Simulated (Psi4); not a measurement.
# ZrO2 (SMILES [O]=[Zr]=[O]): B2PLYP/def2-TZVP (core potential, density fitting for correlation), part 2 of 2

Psi4 1.11.

## 3. The triplet, same level

File job.dat:

```
memory 1600 MB

molecule {
  0 3
  O
  Zr 1 1.76137
  O 2 1.761356 1 107.92594
  symmetry c1
}

set {
  basis                def2-TZVP
  reference            uks
  puream               true
  e_convergence        1e-09
  d_convergence        1e-08
  scf_type             pk
  dft_radial_points    99
  dft_spherical_points 590
  num_frozen_docc      2
  maxiter              100
}

energy("b2plyp")
```

The run is started by

```
psi4 job.dat job.out -n 1
```

job.out:

```text
Psi4 1.11 release

   => Loading Basis Set <=

    Name: DEF2-TZVP
    Role: ORBITAL
    Keyword: BASIS

    !!!  WARNING: ECP capability is in beta. Please check occupations closely.  !!!

         ---------------------------------------------------------
                                   SCF
                              UKS Reference
                        1 Threads,   1525 MiB Core
         ---------------------------------------------------------

  ==> Geometry <==

    Molecular point group: c1
    Full point group: Cs

    Geometry (in Angstrom), charge = 0, multiplicity = 3:

       Center              X                  Y                   Z               Mass
    ------------   -----------------  -----------------  -----------------  -----------------
         O           -0.219904028882     1.601381287255     0.000000000000    15.994914619570
         ZR          -0.219904028882    -0.159988712745     0.000000000000    89.904697700000
         O            1.455947215723    -0.702111913405     0.000000000000    15.994914619570

  Running in c1 symmetry.

  Rotational constants: A =      0.66539  B =      0.25976  C =      0.18683 [cm^-1]
  Rotational constants: A =  19948.02307  B =   7787.54166  C =   5600.96981 [MHz]
  Nuclear repulsion =   69.572842196540932

  Charge       = 0
  Multiplicity = 3
  Electrons    = 28
  Nalpha       = 15
  Nbeta        = 13

  ==> Algorithm <==

  SCF Algorithm Type is PK.
  DIIS enabled.
  MOM disabled.
  Fractional occupation disabled.
  Guess Type is SAD.
  Energy threshold   = 1.00e-09
  Density threshold  = 1.00e-08
  Integral threshold = 1.00e-12

  ==> Primary Basis <==

  Basis Set: DEF2-TZVP
    Blend: DEF2-TZVP
    Number of shells: 36
    Number of basis functions: 102
    Number of Cartesian functions: 118
    Spherical Harmonics?: true
    Max angular momentum: 3

  Core potential: DEF2-TZVP
    Number of shells: 4
    Number of ECP primitives: 14
    Number of ECP core electrons: 28
    Max angular momentum: 3

  ==> DFT Potential <==

   => LibXC <=

    Version 7.1.2

   => Composite Functional: B2PLYP <=

    B2PLYP Double Hybrid Exchange-Correlation Functional

    Deriv               =              1
    GGA                 =           TRUE
    Meta                =          FALSE

    Exchange Hybrid     =           TRUE
    MP2 Hybrid          =           TRUE

   => Exchange Functionals <=

    0.4700     XC_GGA_X_B88

   => Exact (HF) Exchange <=

    0.5300               HF

   => Correlation Functionals <=

    0.7300     XC_GGA_C_LYP

   => MP2 Correlation <=

    0.2700       MP2

   => LibXC Density Thresholds  <==

    XC_GGA_C_LYP:  1.00E-14
    XC_GGA_X_B88:  1.00E-15

   => Molecular Quadrature <=

    Radial Scheme          =       TREUTLER
    Pruning Scheme         =           NONE
    Nuclear Scheme         =       TREUTLER

    Blocking Scheme        =         OCTREE
    BS radius alpha        =              1
    Pruning alpha          =              1
    Radial Points          =             99
    Spherical Points       =            590
    Total Points           =         169841
    Total Blocks           =           1348
    Max Points             =            256
    Max Functions          =            100
    Weights Tolerance      =       1.00E-15

  ==> Integral Setup <==

  Using in-core PK algorithm.
   Calculation information:
      Number of atoms:                   3
      Number of AO shells:              36
      Number of primitives:             60
      Number of atomic orbitals:       118
      Number of basis functions:       102

      Integral cutoff                 1.00e-12
      Number of threads:                 1

  Performing in-core PK
  Using 27599262 doubles for integral storage.
  We computed 203111 shell quartets total.
  Whereas there are 222111 unique shell quartets.

  ==> DiskJK: Disk-Based J/K Matrices <==

    J tasked:                  Yes
    K tasked:                  Yes
    wK tasked:                  No
    Memory [MiB]:              825
    Schwarz Cutoff:          1E-12

  Cached 50.0% of DFT collocation blocks in 0.191 [GiB].

  Minimum eigenvalue in the overlap matrix is 3.7859776233E-03.
  Reciprocal condition number of the overlap matrix is 8.1788916484E-04.
    Using symmetric orthogonalization.

  ==> Pre-Iterations <==

  SCF Guess: Superposition of Atomic Densities via on-the-fly atomic UHF (no occupation information).

   -------------------------
    Irrep   Nso     Nmo
   -------------------------
     A        102     102
   -------------------------
    Total     102     102
   -------------------------

  ==> Iterations <==

                        Total Energy        Delta E     RMS |[F,P]|

   @UKS iter SAD:  -196.18274318045326   -1.96183e+02   0.00000e+00
   @UKS iter   1:  -196.69568461736591   -5.12941e-01   9.26638e-03 ADIIS/DIIS
   @UKS iter   2:  -194.51236459616959    2.18332e+00   2.47120e-02 ADIIS/DIIS
   @UKS iter   3:  -197.06290226997822   -2.55054e+00   2.47213e-03 ADIIS/DIIS
   @UKS iter   4:  -197.06391294520813   -1.01068e-03   2.42418e-03 ADIIS/DIIS
   @UKS iter   5:  -197.08810023248037   -2.41873e-02   5.13702e-04 ADIIS/DIIS
   @UKS iter   6:  -197.09035733324649   -2.25710e-03   2.05887e-04 ADIIS/DIIS
   @UKS iter   7:  -197.09152154345449   -1.16421e-03   1.11747e-04 ADIIS/DIIS
   @UKS iter   8:  -197.09218239294560   -6.60849e-04   8.38730e-05 DIIS
   @UKS iter   9:  -197.09257598729960   -3.93594e-04   6.08001e-05 DIIS
   @UKS iter  10:  -197.09279708683309   -2.21100e-04   3.11166e-05 DIIS
   @UKS iter  11:  -197.09286205011682   -6.49633e-05   2.50278e-05 DIIS
   @UKS iter  12:  -197.09290589634239   -4.38462e-05   1.97328e-05 DIIS
   @UKS iter  13:  -197.09294109631347   -3.52000e-05   1.21041e-05 DIIS
   @UKS iter  14:  -197.09296083535276   -1.97390e-05   7.49791e-06 DIIS
   @UKS iter  15:  -197.09296398415896   -3.14881e-06   3.39289e-06 DIIS
   @UKS iter  16:  -197.09296484996958   -8.65811e-07   1.76646e-06 DIIS
   @UKS iter  17:  -197.09296503656392   -1.86594e-07   1.86871e-06 DIIS
   @UKS iter  18:  -197.09296510950452   -7.29406e-08   1.29697e-06 DIIS
   @UKS iter  19:  -197.09296520077280   -9.12683e-08   1.19268e-06 DIIS
   @UKS iter  20:  -197.09296531998280   -1.19210e-07   8.24191e-07 DIIS
   @UKS iter  21:  -197.09296538175875   -6.17759e-08   4.05138e-07 DIIS
   @UKS iter  22:  -197.09296540022936   -1.84706e-08   2.00612e-07 DIIS
   @UKS iter  23:  -197.09296540534709   -5.11773e-09   7.69782e-08 DIIS
   @UKS iter  24:  -197.09296540603148   -6.84395e-10   2.55116e-08 DIIS
   @UKS iter  25:  -197.09296540607500   -4.35136e-11   1.76883e-08 DIIS
   @UKS iter  26:  -197.09296540608497   -9.97602e-12   6.25926e-09 DIIS
  Energy and wave function converged.

  ==> Post-Iterations <==

   Electrons on quadrature grid:
      Nalpha   =   14.9999983430 ; deviation = -1.657e-06
      Nbeta    =   12.9999991320 ; deviation = -8.680e-07
      Ntotal   =   27.9999974750 ; deviation = -2.525e-06

   @Spin Contamination Metric:   7.527897905E-02
   @S^2 Expected:                2.000000000E+00
   @S^2 Observed:                2.075278979E+00
   @S   Expected:                1.000000000E+00
   @S   Observed:                1.000000000E+00

    Orbital Energies [Eh]
    ---------------------

    Alpha Occupied:

       1A    -19.760191     2A    -19.760166     3A     -2.322619
       4A     -1.447892     5A     -1.418581     6A     -1.390528
       7A     -1.055388     8A     -1.034542     9A     -0.513613
      10A     -0.456492    11A     -0.447666    12A     -0.441896
      13A     -0.427253    14A     -0.417193    15A     -0.213731

    Alpha Virtual:

      16A     -0.044467    17A     -0.037275    18A      0.012399
      19A      0.040875    20A      0.045570    21A      0.057097
      22A      0.067101    23A      0.086127    24A      0.134627
      25A      0.152699    26A      0.174284    27A      0.180566
      28A      0.182458    29A      0.191287    30A      0.211170
      31A      0.261098    32A      0.301129    33A      0.549311
      34A      0.563609    35A      0.605634    36A      0.614872
      37A      0.623753    38A      0.660253    39A      0.823254
      40A      0.831890    41A      0.848281    42A      0.848393
      43A      0.878651    44A      0.883135    45A      0.893819
      46A      0.913183    47A      0.968308    48A      0.986896
      49A      0.990533    50A      1.001517    51A      1.014594
      52A      1.032662    53A      1.058291    54A      1.116558
      55A      1.561671    56A      1.583947    57A      1.594554
      58A      1.622774    59A      1.686660    60A      1.698255
      61A      2.001612    62A      2.025779    63A      2.041074
      64A      2.052245    65A      2.247209    66A      2.275869
      67A      2.787039    68A      2.813296    69A      2.836718
      70A      2.851707    71A      3.070830    72A      3.102117
      73A      3.515226    74A      3.579914    75A      5.245399
      76A      5.248062    77A      5.252451    78A      5.259660
      79A      5.263474    80A      5.270363    81A      5.272783
      82A      5.313862    83A      5.330461    84A      5.337574
      85A      5.340400    86A      5.356162    87A      5.394847
      88A      5.395286    89A      6.371182    90A      6.394444
      91A      6.398289    92A      6.414333    93A      6.620623
      94A      6.643502    95A      6.660460    96A      6.696525
      97A      6.858904    98A      6.908814    99A     20.391687
     100A     43.946691   101A     43.966333   102A     71.589569

    Beta Occupied:

       1A    -19.739594     2A    -19.739572     3A     -2.317757
       4A     -1.438635     5A     -1.418170     6A     -1.380149
       7A     -0.988810     8A     -0.967355     9A     -0.434396
      10A     -0.420477    11A     -0.404821    12A     -0.396472
      13A     -0.348568

    Beta Virtual:

      14A     -0.126399    15A     -0.063680    16A     -0.015401
      17A     -0.009865    18A      0.024839    19A      0.049344
      20A      0.055618    21A      0.063023    22A      0.089067
      23A      0.090636    24A      0.161586    25A      0.176463
      26A      0.177291    27A      0.181427    28A      0.189053
      29A      0.216271    30A      0.217739    31A      0.267368
      32A      0.312421    33A      0.555990    34A      0.588897
      35A      0.622449    36A      0.629482    37A      0.631491
      38A      0.696883    39A      0.830993    40A      0.843326
      41A      0.857973    42A      0.864654    43A      0.884686
      44A      0.888401    45A      0.896952    46A      0.916326
      47A      0.978771    48A      0.992009    49A      1.006678
      50A      1.028602    51A      1.029922    52A      1.036882
      53A      1.071284    54A      1.123060    55A      1.595141
      56A      1.596595    57A      1.630296    58A      1.666620
      59A      1.702484    60A      1.719063    61A      2.009634
      62A      2.036692    63A      2.075237    64A      2.080439
      65A      2.264298    66A      2.293211    67A      2.827576
      68A      2.851325    69A      2.857560    70A      2.917735
      71A      3.096169    72A      3.127914    73A      3.536547
      74A      3.599844    75A      5.279325    76A      5.287425
      77A      5.294434    78A      5.302008    79A      5.302024
      80A      5.304198    81A      5.305378    82A      5.329798
      83A      5.339065    84A      5.353298    85A      5.358770
      86A      5.367091    87A      5.429379    88A      5.433038
      89A      6.426580    90A      6.448076    91A      6.460804
      92A      6.473447    93A      6.659260    94A      6.680480
      95A      6.687519    96A      6.751055    97A      6.889398
      98A      6.942385    99A     20.392984   100A     43.962844
     101A     43.982490   102A     71.575961

    Final Occupation by Irrep:
              A
    DOCC [    13 ]
    SOCC [     2 ]
    NA   [    15 ]
    NB   [    13 ]

  @UKS Final Energy:  -197.09296540608497

   => Energetics <=

    Nuclear Repulsion Energy =             69.5728421965409325
    One-Electron Energy =                -424.2989515072767972
    Two-Electron Energy =                 168.7040866888396806
    DFT Exchange-Correlation Energy =     -11.0709427841887766
    Empirical Dispersion Energy =           0.0000000000000000
    VV10 Nonlocal Energy =                  0.0000000000000000
    Total Energy =                       -197.0929654060849714

  UHF NO Occupations:
  HONO-2 :   13  A 1.9640112
  HONO-1 :   14  A 1.0000000
  HONO-0 :   15  A 1.0000000
  LUNO+0 :   16  A 0.0359888
  LUNO+1 :   17  A 0.0004474
  LUNO+2 :   18  A 0.0004223
  LUNO+3 :   19  A 0.0004211

Computation Completed

Properties will be evaluated at   0.000000,   0.000000,   0.000000 [a0]

Properties computed using the SCF density matrix

 Multipole Moments:

 ------------------------------------------------------------------------------------
     Multipole            Electronic (a.u.)      Nuclear  (a.u.)        Total (a.u.)
 ------------------------------------------------------------------------------------

 L = 1.  Multiply by 2.5417464519 to convert [e a0] to [Debye]
 Dipole X            :        -14.8717146           13.6995642           -1.1721504
 Dipole Y            :        -10.8195374            9.9669644           -0.8525730
 Dipole Z            :          0.0000024            0.0000000            0.0000024
 Magnitude           :                                                    1.4494196

 ------------------------------------------------------------------------------------

	total time  =         25 seconds =       0.42 minutes

   => Loading Basis Set <=

    Name: (DEF2-TZVP AUX)
    Role: RIFIT
    Keyword: DF_BASIS_MP2

	 --------------------------------------------------------
	                          DF-MP2
	      2nd-Order Density-Fitted Moller-Plesset Theory
	              UMP2 Wavefunction,   1 Threads

	 --------------------------------------------------------

	 --------------------------------------------------------
	                 NBF =   102, NAUX =   295
	 --------------------------------------------------------
	   CLASS    FOCC     OCC    AOCC    AVIR     VIR    FVIR
	   ALPHA       2      15      13      87      87       0
	    BETA       2      13      11      89      89       0
	 --------------------------------------------------------

	-----------------------------------------------------------
	 ==================> DF-MP2 Energies <====================
	-----------------------------------------------------------
	 Reference Energy          =    -197.0929654060849714 [Eh]
	 Singles Energy            =      -0.0000000000000000 [Eh]
	 Same-Spin Energy          =      -0.2897233763550846 [Eh]
	 Opposite-Spin Energy      =      -0.6681229327161706 [Eh]
	 Correlation Energy        =      -0.9578463090712552 [Eh]
	 Total Energy              =    -198.0508117151562146 [Eh]
	-----------------------------------------------------------
	 ================> DF-SCS-MP2 Energies <==================
	-----------------------------------------------------------
	 SCS Same-Spin Scale       =       0.3333333333333333 [-]
	 SCS Opposite-Spin Scale   =       1.2000000000000000 [-]
	 SCS Same-Spin Energy      =      -0.0965744587850282 [Eh]
	 SCS Opposite-Spin Energy  =      -0.8017475192594047 [Eh]
	 SCS Correlation Energy    =      -0.8983219780444329 [Eh]
	 SCS Total Energy          =    -197.9912873841294072 [Eh]
	-----------------------------------------------------------

    B2PLYP Energy Summary
    ---------------------
    DFT Reference Energy                  =  -197.0929654060849714
    Scaled MP2 Correlation                =    -0.2586185034492389
    @Final double-hybrid DFT total energy =  -197.3515839095342130

	total time  =          0 seconds =       0.00 minutes

    Psi4 run time: 0:00:25.06
```

Wall time 26 s (1 thread of Intel Xeon Platinum 8375C at 2.90GHz (Ice Lake), shared host); peak memory 0.62 GiB.

## 4. Results

What follows sums up all 2 parts.

Level: B2PLYP/def2-TZVP (core potential, density fitting for correlation), 2 core orbitals frozen.

```
                                                         quantity          value
                                            singlet: total energy  -197.43738 Eh
                       singlet: HOMO energy (SCF part's orbitals)       -8.15 eV
                       singlet: LUMO energy (SCF part's orbitals)       -2.34 eV
                     singlet: HOMO–LUMO gap (SCF part's orbitals)        5.81 eV
                                            triplet: total energy  -197.35158 Eh
triplet: HOMO energy (SCF part's orbitals) (highest over α and β)       -5.82 eV
 triplet: LUMO energy (SCF part's orbitals) (lowest over α and β)       -3.44 eV
                                                    triplet: ⟨S²⟩          2.075
                 vertical energy of the triplet above the singlet       2.335 eV
```

In words: At this shape the triplet lies 2.33 eV (225 kJ/mol) above the singlet.
